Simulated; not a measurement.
**AlH5N2O: molecular dynamics**

Aim: follow the molecule's vibrations and see whether its bonds hold. The start is relaxed first. Runs: 40 steps of 4 fs at constant energy, with velocities drawn for 500 K; 72 steps of 0.5 fs under a Langevin thermostat at 300 K.

All numbers below are computed with an electronic-structure code (RKS PBE/def2-SVP).

### 1 The starting structure

Bond lengths: Al1–O2 1.780 Å, O2–H3 1.010 Å, Al1–N4 1.920 Å, N4–H5 1.060 Å, N4–H6 1.060 Å, Al1–N7 1.920 Å, N7–H8 1.060 Å, N7–H9 1.060 Å. Angles: Al1–O2–H3 109.5°, O2–Al1–N4 120.0°, O2–Al1–N7 120.0°, N4–Al1–N7 120.0°, Al1–N4–H5 120.0°, Al1–N4–H6 120.0°, H5–N4–H6 120.0°, Al1–N7–H8 120.0°, Al1–N7–H9 120.0°, H8–N7–H9 120.0°.

As a file:

```xyz
9

Al    0.0000    0.0000    0.0000
O     0.0000    0.0000    1.7800
H    -0.9095   -0.2814    2.1171
N     1.6627    0.0000   -0.9600
H     2.1293   -0.9179   -1.2118
H     2.1141    0.9179   -1.2382
N    -1.6627    0.0000   -0.9600
H    -2.3316   -0.8164   -0.8614
H    -1.9118    0.8164   -1.5886
```

### 2 Preparing the start

input.yaml reads:

```yaml
crystal:
  periodic: [false, false, false]
  atoms:
    - { symbol: Al, position_ang: [0.0, 0.0, 0.0] }
    - { symbol: O, position_ang: [0.0, 0.0, 1.78] }
    - { symbol: H, position_ang: [-0.9095, -0.2814, 2.1171] }
    - { symbol: "N", position_ang: [1.6627, 0.0, -0.96] }
    - { symbol: H, position_ang: [2.1293, -0.9179, -1.2118] }
    - { symbol: H, position_ang: [2.1141, 0.9179, -1.2382] }
    - { symbol: "N", position_ang: [-1.6627, 0.0, -0.96] }
    - { symbol: H, position_ang: [-2.3316, -0.8164, -0.8614] }
    - { symbol: H, position_ang: [-1.9118, 0.8164, -1.5886] }
basis:
  gaussian: { orbitals: def2-SVP }
hamiltonian:
  xc: pbe
relax:
  f_tol: 0.02
  max_steps: 40
```

Run with:

```sh
$ dft run input.yaml --threads 2 --pin off --max-ram 3072MiB --backend cpu --events-out ev --progress --plain --runs-dir out
```

The program printed (excerpt; [...] marks lines left out):

```text
Warning: RAYON_NUM_THREADS=2 ignored (pool sized by the plan → 2); use --threads N
[...]
Functional definition: PBE
[...]
970 factors; their error is unknown
[...]
mean field -11691.95430243 eV, -429.6713955230 hartree, gradient 6.4e-5 eV, S^2 0.000000; 0 other end points of the search recorded, 0 dependent functions left out
[...]
reference -11691.95434433 eV, -429.6713970629 hartree; 20, 20 occupied and 65, 65 virtual orbitals, 970 factors
relax step   1: F+E_penalty+E_count = -11691.95430243 eV  Δ(F+E_penalty+E_count) = +0.000e0 eV  max|allowed force component| = 1.725e0 eV/Å  Δτ_max = 0.0000 Å  (25 SCF iters, accepted)
[...]
relax step   3: F+E_penalty+E_count = -11692.71888838 eV  Δ(F+E_penalty+E_count) = -2.493e-1 eV  max|allowed force component| = 1.603e0 eV/Å  Δτ_max = 0.1957 Å  (34 SCF iters, accepted)
[...]
relax step   5: F+E_penalty+E_count = -11692.91916806 eV  Δ(F+E_penalty+E_count) = -7.794e-2 eV  max|allowed force component| = 5.127e-1 eV/Å  Δτ_max = 0.1999 Å  (27 SCF iters, accepted)
[...]
relax step   7: F+E_penalty+E_count = -11693.02635446 eV  Δ(F+E_penalty+E_count) = -5.135e-2 eV  max|allowed force component| = 2.208e-1 eV/Å  Δτ_max = 0.1997 Å  (27 SCF iters, accepted)
[...]
relax step   9: F+E_penalty+E_count = -11693.08229375 eV  Δ(F+E_penalty+E_count) = -1.905e-2 eV  max|allowed force component| = 4.171e-2 eV/Å  Δτ_max = 0.2000 Å  (27 SCF iters, accepted)
[...]
relax step  10: F+E_penalty+E_count = -11693.08317734 eV  Δ(F+E_penalty+E_count) = -8.836e-4 eV  max|allowed force component| = 6.036e-2 eV/Å  Δτ_max = 0.1075 Å  (26 SCF iters, accepted)
[...]
relax step  11: F+E_penalty+E_count = -11693.08484643 eV  Δ(F+E_penalty+E_count) = -1.669e-3 eV  max|allowed force component| = 1.176e-2 eV/Å  Δτ_max = 0.0435 Å  (27 SCF iters, accepted)
970 factors; their error is unknown
[...]
mean field -11693.08484643 eV, -429.7129422487 hartree, gradient 2.5e-5 eV, S^2 0.000000; 1 other end points of the search recorded, 0 dependent functions left out
[...]
reference -11693.08488624 eV, -429.7129437118 hartree; 20, 20 occupied and 65, 65 virtual orbitals, 970 factors
Total energy: -11693.08488624 eV, -429.7129437118 hartree
Atom 0 at    -0.044139    -0.050780    -0.059826 Å, force     0.007892    -0.001948     0.010740 eV/Å
Atom 1 at     0.016730    -0.092994     1.663419 Å, force     0.001491    -0.003157    -0.008440 eV/Å
Atom 2 at    -0.761785     0.067418     2.216258 Å, force     0.000493    -0.000611     0.001959 eV/Å
Atom 3 at     1.519966     0.097524    -0.897680 Å, force     0.011764     0.007305     0.002279 eV/Å
Atom 4 at     1.684140    -0.021199    -1.897749 Å, force    -0.003949    -0.003488    -0.000688 eV/Å
Atom 5 at     2.405421     0.258006    -0.414501 Å, force    -0.010326     0.000277     0.000312 eV/Å
Atom 6 at    -1.576785    -0.147927    -0.972203 Å, force    -0.007430     0.003107    -0.004405 eV/Å
Atom 7 at    -2.481478    -0.423567    -0.587262 Å, force     0.000567     0.006263    -0.001684 eV/Å
Atom 8 at    -1.671570     0.032119    -1.973357 Å, force    -0.000502    -0.007749    -0.000074 eV/Å
Dipole moment:    -0.256812     0.034062    -0.215378 e Å
```

Run time: 16 s. Hardware: 2 threads of Intel Xeon Platinum 8259CL at 2.50GHz (Skylake/Cascade Lake), shared host; peak memory 0.14 GiB.

The steps of the relaxation:

```csv
step,energy from step 1 (eV),largest force component (eV/Å)
1,0.0000,1.7253
2,-0.5153,2.3115
3,-0.7646,1.6032
4,-0.8869,0.7251
5,-0.9649,0.5127
6,-1.0207,0.3662
7,-1.0721,0.2208
8,-1.1089,0.2090
9,-1.1280,0.0417
10,-1.1289,0.0604
11,-1.1305,0.0118
```

Step 1 is the start.

After: Bond lengths: Al1–O2 1.725 Å, O2–H3 0.968 Å, Al1–N4 1.781 Å, N4–H5 1.020 Å, N4–H6 1.021 Å, Al1–N7 1.786 Å, N7–H8 1.021 Å, N7–H9 1.022 Å. Angles: Al1–O2–H3 122.5°, O2–Al1–N4 116.2°, O2–Al1–N7 122.6°, N4–Al1–N7 121.2°, Al1–N4–H5 126.4°, Al1–N4–H6 123.5°, H5–N4–H6 110.0°, Al1–N7–H8 125.6°, Al1–N7–H9 124.8°, H8–N7–H9 109.6°.

### 3 Run 1

40 steps of 4 fs at constant energy, with velocities drawn for 500 K, from the relaxed start.

input.yaml reads:

```yaml
crystal:
  periodic: [false, false, false]
  atoms:
    - { symbol: Al, position_ang: [-0.044139, -0.05078, -0.059826] }
    - { symbol: O, position_ang: [0.01673, -0.092994, 1.663419] }
    - { symbol: H, position_ang: [-0.761785, 0.067418, 2.216258] }
    - { symbol: "N", position_ang: [1.519966, 0.097524, -0.89768] }
    - { symbol: H, position_ang: [1.68414, -0.021199, -1.897749] }
    - { symbol: H, position_ang: [2.405421, 0.258006, -0.414501] }
    - { symbol: "N", position_ang: [-1.576785, -0.147927, -0.972203] }
    - { symbol: H, position_ang: [-2.481478, -0.423567, -0.587262] }
    - { symbol: H, position_ang: [-1.67157, 0.032119, -1.973357] }
basis:
  gaussian: { orbitals: def2-SVP }
hamiltonian:
  xc: pbe
md:
  timestep: 4.0
  n_steps: 40
  ensemble: nve
  temperature: 500.0
  initial_velocities: maxwell_boltzmann
  seed: 864918
```

Run with:

```sh
$ dft run input.yaml --threads 2 --pin off --max-ram 3072MiB --backend cpu --events-out ev --progress --plain --runs-dir out
```

The program printed (excerpt; [...] marks lines left out):

```text
Warning: RAYON_NUM_THREADS=2 ignored (pool sized by the plan → 2); use --threads N
[...]
Functional definition: PBE
[...]
970 factors; their error is unknown
[...]
mean field -11693.08485144 eV, -429.7129424327 hartree, gradient 4.8e-5 eV, S^2 0.000000; 0 other end points of the search recorded, 0 dependent functions left out
[...]
reference -11693.08489079 eV, -429.7129438789 hartree; 20, 20 occupied and 65, 65 virtual orbitals, 970 factors
md step     0: t =     0.00 fs  T =   500.0 K  F+E_penalty+E_count = -11693.08485144 eV  E_kin = 0.452410 eV  conserved = -11692.63244144 eV  (26 SCF iters)
[...]
WARN: mean field -11651.60193391 eV, -428.1884733317 hartree, gradient 5.4e-6 eV, S^2 0.000000; 0 other end points of the search recorded, 0 dependent functions left out; starts or descents were cut at the limit of passes or no minimum was shown, so a lower state may exist
[...]
WARN: mean field -11650.78646307 eV, -428.1585053310 hartree, gradient 6.5e-6 eV, S^2 0.000000; 0 other end points of the search recorded, 0 dependent functions left out; starts or descents were cut at the limit of passes or no minimum was shown, so a lower state may exist
[...]
WARN: mean field -11650.44553259 eV, -428.1459763669 hartree, gradient 8.8e-6 eV, S^2 0.000000; 0 other end points of the search recorded, 0 dependent functions left out; starts or descents were cut at the limit of passes or no minimum was shown, so a lower state may exist
md step    10: t =    40.00 fs  T = 1897452.2 K  F+E_penalty+E_count = -11650.44553259 eV  E_kin = 1716.852655 eV  conserved = -9933.59287794 eV  (1905 SCF iters)
[...]
WARN: mean field -11650.27077496 eV, -428.1395541427 hartree, gradient 2.6e-6 eV, S^2 0.000000; 0 other end points of the search recorded, 0 dependent functions left out; starts or descents were cut at the limit of passes or no minimum was shown, so a lower state may exist
WARN: mean field -11650.15016406 eV, -428.1351217736 hartree, gradient 6.7e-6 eV, S^2 0.000000; 0 other end points of the search recorded, 0 dependent functions left out; starts or descents were cut at the limit of passes or no minimum was shown, so a lower state may exist
[...]
WARN: mean field -11650.05059037 eV, -428.1314625084 hartree, gradient 8.3e-6 eV, S^2 0.000000; 0 other end points of the search recorded, 0 dependent functions left out; starts or descents were cut at the limit of passes or no minimum was shown, so a lower state may exist
[...]
md step    20: t =    80.00 fs  T = 1896723.9 K  F+E_penalty+E_count = -11649.79663649 eV  E_kin = 1716.193666 eV  conserved = -9933.60297034 eV  (244 SCF iters)
[...]
md step    30: t =   120.00 fs  T = 1897676.8 K  F+E_penalty+E_count = -11650.66326843 eV  E_kin = 1717.055946 eV  conserved = -9933.60732220 eV  (195 SCF iters)
[...]
md step    39: t =   156.00 fs  T = 1897272.6 K  F+E_penalty+E_count = -11650.29515860 eV  E_kin = 1716.690159 eV  conserved = -9933.60499986 eV  (225 SCF iters)
[...]
md step    40: t =   160.00 fs  T = 1897146.9 K  F+E_penalty+E_count = -11650.18087128 eV  E_kin = 1716.576452 eV  conserved = -9933.60441965 eV  (1791 SCF iters)
Total energy: -11650.18101423 eV, -428.1362554968 hartree
Atom 0 at     0.393352     6.543671     1.721374 Å, force     0.750334     1.483221    -2.069686 eV/Å
Atom 1 at    46.186257   -10.703392   -19.141388 Å, force    -0.000080     0.000025     0.000041 eV/Å
Atom 2 at  -469.160893   139.230917   595.491509 Å, force     0.000000     0.000000     0.000000 eV/Å
Atom 3 at     1.012633     7.768282     0.012849 Å, force    -0.750254    -1.483278     2.069620 eV/Å
Atom 4 at    25.170580   -59.109987  -112.205474 Å, force     0.000000     0.000000     0.000000 eV/Å
Atom 5 at    27.897241   -32.852314   -28.240238 Å, force     0.000006     0.000005     0.000001 eV/Å
Atom 6 at    -5.922576   -20.714927   -15.907048 Å, force    -0.000006     0.000027     0.000024 eV/Å
Atom 7 at  -258.217476   115.412937    54.167498 Å, force    -0.000000    -0.000000     0.000000 eV/Å
Atom 8 at    -3.590861     8.327425   -34.454057 Å, force    -0.000000    -0.000000    -0.000000 eV/Å
Dipole moment:    -6.996237     2.651783     3.992796 e Å
```

It took 14 min on 2 threads of Intel Xeon Platinum 8259CL at 2.50GHz (Skylake/Cascade Lake), shared host; peak memory 0.19 GiB.

[end of part 1 of 2]
